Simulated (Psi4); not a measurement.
**B2PLYP/cc-pVDZ (density fitting for correlation) run of GeNH4Cl (SMILES [NH2][GeH2][Cl])**

Aim: the vertical ionisation energy of GeNH4Cl at B2PLYP/cc-pVDZ (density fitting for correlation), from 2 runs. 

The results are computed with Psi4 1.11.

1 further run of the same task is left out (set aside as unsound or not needed).

### 1 The structure to begin with

GeNH4Cl has 7 atoms, charge 0, and is taken as a singlet. As SMILES, `[NH2][GeH2][Cl]`. Geometry: relaxed at PBE0-D4/def2-TZVP. This is one conformer, not always the lowest.

Bond lengths: N1–Ge2 1.818 Å, Ge2–Cl3 2.176 Å, N1–H4 1.010 Å, N1–H5 1.010 Å, Ge2–H6 1.530 Å, Ge2–H7 1.530 Å. Angles: N1–Ge2–Cl3 112.8°, N1–Ge2–H6 108.7°, N1–Ge2–H7 108.7°, Cl3–Ge2–H6 105.8°, Cl3–Ge2–H7 105.8°, Ge2–N1–H4 115.0°, Ge2–N1–H5 115.0°, H6–Ge2–H7 115.1°, H4–N1–H5 109.1°.

### 2 A single-point energy at B2PLYP/cc-pVDZ (density fitting for correlation)

The input, input.json:

```json
{
 "schema_name": "qcschema_input",
 "schema_version": 1,
 "molecule": {
  "schema_name": "qcschema_molecule",
  "schema_version": 2,
  "symbols": ["N", "Ge", "Cl", "H", "H", "H", "H"],
  "geometry": [-1.49836384, 0.97415382, -1.36570507, 1.09585218, 0.0062361, 0.66745127, 0.74549696, -3.8826313, 1.95492168, -3.21423517, 0.99550772, -0.52836742, -1.62308577, 0.02777897, -3.01921543, 1.05692382, 1.63442413, 3.05606509, 3.55306306, 0.11584021, -0.85151059],
  "molecular_charge": 0,
  "molecular_multiplicity": 1,
  "fix_symmetry": "c1"
 },
 "driver": "energy",
 "model": {
  "method": "b2plyp",
  "basis": "cc-pVDZ"
 },
 "keywords": {
  "reference": "rks",
  "puream": true,
  "e_convergence": 1e-09,
  "d_convergence": 1e-08,
  "scf_type": "pk",
  "dft_radial_points": 99,
  "dft_spherical_points": 590,
  "num_frozen_docc": 15
 }
}
```

Command:

```sh
$ psi4 --qcschema input.json -n 1 --memory 1600MB
```

stdout, cut to the lines that bear on the results:

```text
[...]
  Running in c1 symmetry.
[...]
  Nuclear repulsion =  274.823479614782116
[...]
  Multiplicity = 1
[...]
  Nalpha       = 30
  Nbeta        = 30
[...]
    Number of basis functions: 79
[...]
   @RKS iter   1: -2592.99368651934219   -3.32866e+00   1.45107e-02 DIIS/ADIIS
[...]
   @RKS iter  11: -2593.62386921891493   -1.09139e-11   6.29160e-09 DIIS
[...]
    Orbital Energies [Eh]
    ---------------------
    Doubly Occupied:
       1A   -401.538637     2A   -102.891088     3A    -50.837700
       4A    -45.179298     5A    -45.178199     6A    -45.178164
       7A    -14.844352     8A     -9.889166     9A     -7.527247
      10A     -7.522693    11A     -7.522574    12A     -6.676615
      13A     -4.768026    14A     -4.764883    15A     -4.764132
      16A     -1.441918    17A     -1.440889    18A     -1.437915
      19A     -1.435186    20A     -1.435024    21A     -0.976375
      22A     -0.910378    23A     -0.632490    24A     -0.564903
      25A     -0.463847    26A     -0.429549    27A     -0.427890
      28A     -0.368147    29A     -0.355703    30A     -0.331696
[...]
  @RKS Final Energy: -2593.62386921891493
   => Energetics <=
    Nuclear Repulsion Energy =            274.8234796147821157
    One-Electron Energy =               -4154.4168763156712885
    Two-Electron Energy =                1341.0731211955744584
    DFT Exchange-Correlation Energy =     -55.1035937136004677
    Empirical Dispersion Energy =           0.0000000000000000
    VV10 Nonlocal Energy =                  0.0000000000000000
    Total Energy =                      -2593.6238692189149333
[...]
 Multipole Moments:
 ------------------------------------------------------------------------------------
     Multipole            Electronic (a.u.)      Nuclear  (a.u.)        Total (a.u.)
 ------------------------------------------------------------------------------------
 L = 1.  Multiply by 2.5417464519 to convert [e a0] to [Debye]
 Dipole X            :          3.2918826           -3.5654866           -0.2736040
 Dipole Y            :          0.5899096           -0.0182592            0.5716504
 Dipole Z            :          1.8730941           -2.2701227           -0.3970285
 Magnitude           :                                                    0.7478469
[...]
```

The result, in JSON:

```text
{
 "driver": "energy",
 "model": {
  "method": "b2plyp",
  "basis": "cc-pVDZ"
 },
 "success": true,
 "return_result": -2593.765080228971,
 "properties": {
  "calcinfo_nbasis": 79,
  "calcinfo_nmo": 79,
  "calcinfo_nalpha": 30,
  "calcinfo_nbeta": 30,
  "calcinfo_natom": 7,
  "nuclear_repulsion_energy": 274.82347961478206,
  "return_energy": -2593.765080228971,
  "scf_one_electron_energy": -4154.416876315671,
  "scf_two_electron_energy": 1341.0731211955745,
  "scf_xc_energy": -55.10359371360047,
  "scf_dipole_moment": [-0.27360400763126025, 0.5716504386904836, -0.3970285204189108],
  "scf_total_energy": -2593.623869218915,
  "scf_iterations": 11
 }
}
```

It took 20 s on 1 thread of Intel Xeon 6975P-C (Granite Rapids), shared host; peak memory 1.3 GiB.

### 3 The doublet cation, same level

The input, clgeh4n.xyz:

```xyz
7
ClGeH4N
N     -0.792900     0.515500    -0.722700
Ge     0.579900     0.003300     0.353200
Cl     0.394500    -2.054600     1.034500
H     -1.700900     0.526800    -0.279600
H     -0.858900     0.014700    -1.597700
H      0.559300     0.864900     1.617200
H      1.880200     0.061300    -0.450600
```

The input, clgeh4n.py:

```python
import psi4

psi4.set_memory(1600000000)
psi4.set_num_threads(1)
psi4.core.set_output_file('output.dat', False)

with open('clgeh4n.xyz') as f:
    atoms = ''.join(f.readlines()[2:])
molecule = psi4.geometry('1 2\n' + atoms + 'symmetry c1\nno_reorient\nno_com')

psi4.set_options({
    'basis': 'cc-pVDZ',
    'reference': 'uks',
    'puream': True,
    'e_convergence': 1e-09,
    'd_convergence': 1e-08,
    'scf_type': 'pk',
    'dft_radial_points': 99,
    'dft_spherical_points': 590,
    'num_frozen_docc': 15,
    'maxiter': 100,
})

e_tot = psi4.energy("B2PLYP")
print(f'B2PLYP energy: {e_tot:.10f} Eh')
for k, v in sorted(psi4.core.scalar_variables().items()):
    print(f'{k:45s} {v:18.10f}')
```

Command:

```sh
$ python clgeh4n.py
```

output.dat, cut to the lines that bear on the results:

```text
[...]
  Running in c1 symmetry.
[...]
  Nuclear repulsion =  274.823479780225682
[...]
  Multiplicity = 2
[...]
  Nalpha       = 30
  Nbeta        = 29
[...]
    Number of basis functions: 79
[...]
   @UKS iter   1: -2592.56921408092649   -2.90418e+00   1.48894e-02 DIIS/ADIIS
[...]
   @UKS iter  18: -2593.26607910410485   -2.27374e-12   3.12871e-09 DIIS
[...]
   @S^2 Observed:                7.629448240E-01
[...]
    Orbital Energies [Eh]
    ---------------------
    Alpha Occupied:
       1A   -401.764904     2A   -103.112798     3A    -51.064894
       4A    -45.406275     5A    -45.405842     6A    -45.404636
       7A    -15.229914     8A    -10.109008     9A     -7.750083
      10A     -7.742239    11A     -7.740901    12A     -6.904183
      13A     -4.996325    14A     -4.993495    15A     -4.989336
      16A     -1.673564    17A     -1.669193    18A     -1.663790
      19A     -1.661899    20A     -1.661230    21A     -1.344319
      22A     -1.126785    23A     -0.901743    24A     -0.898671
      25A     -0.776361    26A     -0.730877    27A     -0.633151
      28A     -0.624715    29A     -0.574376    30A     -0.556941
    Alpha Virtual:
[...]
  @UKS Final Energy: -2593.26607910410485
   => Energetics <=
    Nuclear Repulsion Energy =            274.8234797802256821
    One-Electron Energy =               -4140.0058828119090322
    Two-Electron Energy =                1326.8601825037655999
    DFT Exchange-Correlation Energy =     -54.9438585761873526
    Empirical Dispersion Energy =           0.0000000000000000
    VV10 Nonlocal Energy =                  0.0000000000000000
    Total Energy =                      -2593.2660791041053017
[...]
 Multipole Moments:
 ------------------------------------------------------------------------------------
     Multipole            Electronic (a.u.)      Nuclear  (a.u.)        Total (a.u.)
 ------------------------------------------------------------------------------------
 L = 1.  Multiply by 2.5417464519 to convert [e a0] to [Debye]
 Dipole X            :        -37.8229178           37.0248371           -0.7980808
 Dipole Y            :         56.7270177          -56.2125492            0.5144685
 Dipole Z            :        -44.4289673           43.6891452           -0.7398221
 Magnitude           :                                                    1.2037223
[...]
```

Standard output:

```text
B2PLYP energy: -2593.3956066883 Eh
B2PLYP DOUBLE-HYBRID CORRECTION ENERGY             -0.1295275842
B2PLYP TOTAL ENERGY                             -2593.3956066883
CURRENT ENERGY                                  -2593.3956066883
CURRENT REFERENCE ENERGY                        -2593.2660791041
DD SOLVATION ENERGY                                 0.0000000000
DFT FUNCTIONAL TOTAL ENERGY                     -2593.2660791041
DFT TOTAL ENERGY                                -2593.3956066883
DFT VV10 ENERGY                                     0.0000000000
DFT XC ENERGY                                     -54.9438585762
DOUBLE-HYBRID CORRECTION ENERGY                    -0.1295275842
GRID ELECTRONS ALPHA                               29.9999995746
GRID ELECTRONS BETA                                28.9999994409
GRID ELECTRONS TOTAL                               58.9999990155
NUCLEAR REPULSION ENERGY                          274.8234797802
ONE-ELECTRON ENERGY                             -4140.0058828119
PCM POLARIZATION ENERGY                             0.0000000000
PE ENERGY                                           0.0000000000
SCF ITERATION ENERGY                            -2593.2660791041
SCF ITERATIONS                                     18.0000000000
SCF TOTAL ENERGY                                -2593.2660791041
TWO-ELECTRON ENERGY                              1326.8601825038
XC GRID RADIAL POINTS                              99.0000000000
XC GRID SPHERICAL POINTS                          590.0000000000
XC GRID TOTAL POINTS                           386697.0000000000
```

Run time: 33 s. Hardware: 1 thread of Intel Xeon 6975P-C (Granite Rapids), shared host; peak memory 1.3 GiB.

### 4 Outcome

Level: B2PLYP/cc-pVDZ (density fitting for correlation), 15 core orbitals frozen.

| quantity | value |
| --- | --- |
| singlet GeNH4Cl: total energy | -2593.76508 Eh |
| singlet GeNH4Cl: HOMO energy (SCF part's orbitals) | -9.03 eV |
| singlet GeNH4Cl: LUMO energy (SCF part's orbitals) | 1.87 eV |
| singlet GeNH4Cl: HOMO–LUMO gap (SCF part's orbitals) | 10.90 eV |
| doublet cation: total energy | -2593.39561 Eh |
| doublet cation: HOMO energy (SCF part's orbitals) (highest over α and β) | -15.09 eV |
| doublet cation: LUMO energy (SCF part's orbitals) (lowest over α and β) | -10.53 eV |
| doublet cation: ⟨S²⟩ | 0.763 |
| vertical ionisation energy (to the doublet cation) | 10.054 eV |

Removing an electron at fixed nuclei costs 10.05 eV (970 kJ/mol). The negative HOMO energy of the first species, 9.03 eV, lies 1.03 eV below that difference.
